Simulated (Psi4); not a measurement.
# C2HClFIn (SMILES C#[C][In]([F])[Cl]) at TPSS/def2-SVP (core potential)

What is the energy change on altering one bond length of C2HClFIn at TPSS/def2-SVP (core potential)? 

Program for the calculation: Psi4 1.11.

10 further runs of the same task are left out: 8 that didn't finish, 2 set aside as unsound or not needed. Runs told in other sessions of the task aren't counted.

### Step 1. The system as given

C2HClFIn has 6 atoms, charge 0, and is taken as a singlet. SMILES: `C#[C][In]([F])[Cl]`. The shape is that of a PBE0-D4/def2-TZVP optimisation.

Bond lengths: C1–C2 1.206 Å, C2–In3 2.048 Å, In3–F4 1.933 Å, In3–Cl5 2.293 Å, C1–H6 1.067 Å. Angles: C1–C2–In3 179.4°, C2–In3–F4 120.7°, C2–In3–Cl5 127.6°, F4–In3–Cl5 111.7°, C2–C1–H6 179.8°.

### Step 2. Energy and gradient at TPSS/def2-SVP (core potential)

c2hclfin.xyz reads:

```xyz
6
C2HClFIn
C      1.088300     0.340300     1.700800
C      0.438900     0.120100     0.708700
In    -0.655800    -0.235700    -0.984700
F     -1.773600    -1.806600    -1.123700
Cl    -0.759200     1.049500    -2.880900
H      1.661500     0.532400     2.579900
```

calc.py reads:

```python
import psi4

psi4.set_memory('2200 MB')
psi4.set_num_threads(1)
psi4.core.set_output_file('psi4.out', False)

with open('c2hclfin.xyz') as f:
    atoms = ''.join(f.readlines()[2:])
molecule = psi4.geometry('0 1\n' + atoms + 'symmetry c1')

psi4.set_options({
    'reference': 'rks',
    'puream': True,
    'e_convergence': 1e-09,
    'd_convergence': 1e-08,
    'scf_type': 'pk',
    'dft_radial_points': 99,
    'dft_spherical_points': 590,
})

e = psi4.gradient('tpss/def2-SVP')
print('gradient / Eh bohr^-1')
print(e.np.round(6))
for k, v in sorted(psi4.core.scalar_variables().items()):
    print(f'{k:45s} {v:18.10f}')
```

The run is started by

```console
$ python calc.py
```

psi4.out:

```text
[...]
    !!!  WARNING: ECP capability is in beta. Please check occupations closely.  !!!
[...]
  Running in c1 symmetry.
[...]
  Nuclear repulsion =  274.588230394353843
[...]
  Multiplicity = 1
[...]
  Nalpha       = 30
  Nbeta        = 30
[...]
    Number of basis functions: 91
[...]
   @RKS iter   1:  -826.30697926483867   -9.98120e-01   8.98457e-03 DIIS/ADIIS
[...]
   @RKS iter  13:  -826.66903441338184   -1.70530e-12   1.97354e-09 DIIS
[...]
    Orbital Energies [Eh]
    ---------------------
    Doubly Occupied:
       1A   -100.967692     2A    -24.367816     3A    -10.030953
       4A    -10.019656     5A     -9.240801     6A     -7.025501
       7A     -7.018726     8A     -7.017834     9A     -4.561407
      10A     -3.000965    11A     -2.992387    12A     -2.990111
      13A     -1.016336    14A     -0.780903    15A     -0.752307
      16A     -0.743793    17A     -0.741781    18A     -0.735295
      19A     -0.709662    20A     -0.697246    21A     -0.518276
      22A     -0.434546    23A     -0.358431    24A     -0.339175
      25A     -0.317304    26A     -0.302357    27A     -0.293685
      28A     -0.286327    29A     -0.282341    30A     -0.279442
[...]
  @RKS Final Energy:  -826.66903441338184
   => Energetics <=
    Nuclear Repulsion Energy =            274.5882303943538432
    One-Electron Energy =               -1759.4458664107394270
    Two-Electron Energy =                 724.8064604529655526
    DFT Exchange-Correlation Energy =     -66.6178588499617206
    Empirical Dispersion Energy =           0.0000000000000000
    VV10 Nonlocal Energy =                  0.0000000000000000
    Total Energy =                       -826.6690344133818371
[...]
 Multipole Moments:
 ------------------------------------------------------------------------------------
     Multipole            Electronic (a.u.)      Nuclear  (a.u.)        Total (a.u.)
 ------------------------------------------------------------------------------------
 L = 1.  Multiply by 2.5417464519 to convert [e a0] to [Debye]
 Dipole X            :         -6.7754565            7.4796576            0.7042011
 Dipole Y            :        -10.3673741           10.7658489            0.3984748
 Dipole Z            :          0.2690779            0.5966822            0.8657601
 Magnitude           :                                                    1.1849987
[...]
  -Total Gradient:
     Atom            X                  Y                   Z
    ------   -----------------  -----------------  -----------------
       1       -0.016251936379    -0.005469658670    -0.024903600553
       2        0.015726299901     0.004794533093     0.024747095265
       3       -0.003614924467    -0.000869368028    -0.005999063522
       4        0.008203184781     0.011425840895     0.001156771560
       5        0.000391231914    -0.008474681314     0.011931357525
       6       -0.004513766949    -0.001474808030    -0.006961140454
[...]
```

On the terminal:

```text
gradient / Eh bohr^-1
[[-0.016252 -0.00547  -0.024904]
 [ 0.015726  0.004795  0.024747]
 [-0.003615 -0.000869 -0.005999]
 [ 0.008203  0.011426  0.001157]
 [ 0.000391 -0.008475  0.011931]
 [-0.004514 -0.001475 -0.006961]]
CURRENT ENERGY                                   -826.6690344134
CURRENT REFERENCE ENERGY                         -826.6690344134
DD SOLVATION ENERGY                                 0.0000000000
DFT FUNCTIONAL TOTAL ENERGY                      -826.6690344134
DFT TOTAL ENERGY                                 -826.6690344134
DFT VV10 ENERGY                                     0.0000000000
DFT XC ENERGY                                     -66.6178588500
GRID ELECTRONS ALPHA                               29.9999990590
GRID ELECTRONS BETA                                29.9999990590
GRID ELECTRONS TOTAL                               59.9999981181
NUCLEAR REPULSION ENERGY                          274.5882303944
ONE-ELECTRON ENERGY                             -1759.4458664107
PCM POLARIZATION ENERGY                             0.0000000000
PE ENERGY                                           0.0000000000
SCF ITERATION ENERGY                             -826.6690344134
SCF ITERATIONS                                     13.0000000000
SCF TOTAL ENERGY                                 -826.6690344134
TWO-ELECTRON ENERGY                               724.8064604530
XC GRID RADIAL POINTS                              99.0000000000
XC GRID SPHERICAL POINTS                          590.0000000000
XC GRID TOTAL POINTS                           334757.0000000000
```

Run time: 38 s. Hardware: 1 thread of Intel Xeon Platinum 8488C (Sapphire Rapids), shared host; peak memory 1.1 GiB.

### Step 3. The distorted shape: a single-point energy at TPSS/def2-SVP (core potential)

c2hclfin.in reads:

```
memory 2200 mb

molecule {
  C      2.11520447    -0.08548176     4.28896588
  C      0.88801632    -0.50159945     2.41416859
  In    -1.18066687    -1.17396401    -0.78589363
  F     -3.29300273    -4.14253478    -1.04856556
  Cl    -1.43468007     1.98326757    -5.44411199
  H      3.19839548     0.27753463     5.95022411
  units bohr
  symmetry c1
}

set {
  basis                def2-SVP
  reference            rks
  puream               true
  e_convergence        1e-09
  d_convergence        1e-08
  scf_type             pk
  dft_radial_points    99
  dft_spherical_points 590
}

energy_value, wavefunction = energy('tpss', return_wfn=True)
oeprop(wavefunction, 'DIPOLE', 'QUADRUPOLE', 'MAYER_INDICES')
```

The run is started by

```console
$ psi4 -n 1 c2hclfin.in c2hclfin.out
```

c2hclfin.out:

```text
[...]
    !!!  WARNING: ECP capability is in beta. Please check occupations closely.  !!!
[...]
  Running in c1 symmetry.
[...]
  Nuclear repulsion =  248.938446926770354
[...]
  Multiplicity = 1
[...]
  Nalpha       = 30
  Nbeta        = 30
[...]
    Number of basis functions: 91
[...]
   @RKS iter   1:  -826.26825947340126   -1.10083e+00   8.83187e-03 ADIIS/DIIS
[...]
   @RKS iter  13:  -826.62233130629534   -5.79803e-12   7.09154e-09 DIIS
[...]
    Orbital Energies [Eh]
    ---------------------
    Doubly Occupied:
       1A   -100.929318     2A    -24.393253     3A    -10.048915
       4A    -10.037778     5A     -9.198167     6A     -6.984971
       7A     -6.975469     8A     -6.975146     9A     -4.583807
      10A     -3.022807    11A     -3.014109    12A     -3.012725
      13A     -1.039566    14A     -0.773806    15A     -0.763531
      16A     -0.762925    17A     -0.760924    18A     -0.753081
      19A     -0.714174    20A     -0.683537    21A     -0.533335
      22A     -0.446874    23A     -0.370109    24A     -0.336704
      25A     -0.333552    26A     -0.299926    27A     -0.299173
      28A     -0.281308    29A     -0.239667    30A     -0.238082
[...]
  @RKS Final Energy:  -826.62233130629534
   => Energetics <=
    Nuclear Repulsion Energy =            248.9384469267703537
    One-Electron Energy =               -1708.1405663118350731
    Two-Electron Energy =                 699.1105480760188584
    DFT Exchange-Correlation Energy =     -66.5307599972495467
    Empirical Dispersion Energy =           0.0000000000000000
    VV10 Nonlocal Energy =                  0.0000000000000000
    Total Energy =                       -826.6223313062953366
[...]
 Multipole Moments:
 ------------------------------------------------------------------------------------
     Multipole            Electronic (a.u.)      Nuclear  (a.u.)        Total (a.u.)
 ------------------------------------------------------------------------------------
 L = 1.  Multiply by 2.5417464519 to convert [e a0] to [Debye]
 Dipole X            :         -6.3192343            7.1175228            0.7982886
 Dipole Y            :        -15.3886578           15.2669665           -0.1216913
 Dipole Z            :          7.7807001           -6.0443209            1.7363792
 Magnitude           :                                                    1.9149638
 L = 2.  Multiply by 1.3450342976 to convert [e a0^2] to [Debye ang]
 Quadrupole XX       :       -185.5533264          149.2079995          -36.3453269
 Quadrupole XY       :        -74.3759553           72.2415761           -2.1343793
[...]
```

It took 30 s on 1 thread of Intel Xeon Platinum 8488C (Sapphire Rapids), shared host; peak memory 1.1 GiB.

### Step 4. Summary of results

Level: TPSS/def2-SVP (core potential).

| quantity | value |
| --- | --- |
| first shape: total energy | -826.66903 Eh |
| first shape: dipole moment | 3.01 D |
| first shape: HOMO energy | -7.60 eV |
| first shape: LUMO energy | -2.53 eV |
| first shape: HOMO–LUMO gap | 5.07 eV |
| first shape: largest force on an atom | 1.555 eV/Å |
| distorted shape: total energy | -826.62233 Eh |
| distorted shape: dipole moment | 4.87 D |
| distorted shape: HOMO energy | -6.48 eV |
| distorted shape: LUMO energy | -4.37 eV |
| distorted shape: HOMO–LUMO gap | 2.11 eV |
| energy change with the In3–Cl5 bond stretched from 2.293 to 2.981 Å | 1.271 eV |

What this shows: With the In3–Cl5 bond stretched from 2.293 to 2.981 Å the energy rises by 1.27 eV (29 kcal/mol). The first shape isn't relaxed at this level, so the change isn't measured from a minimum. The largest force (first shape) is 1.55 eV/Å: the shape isn't a stationary point for this species at this level.
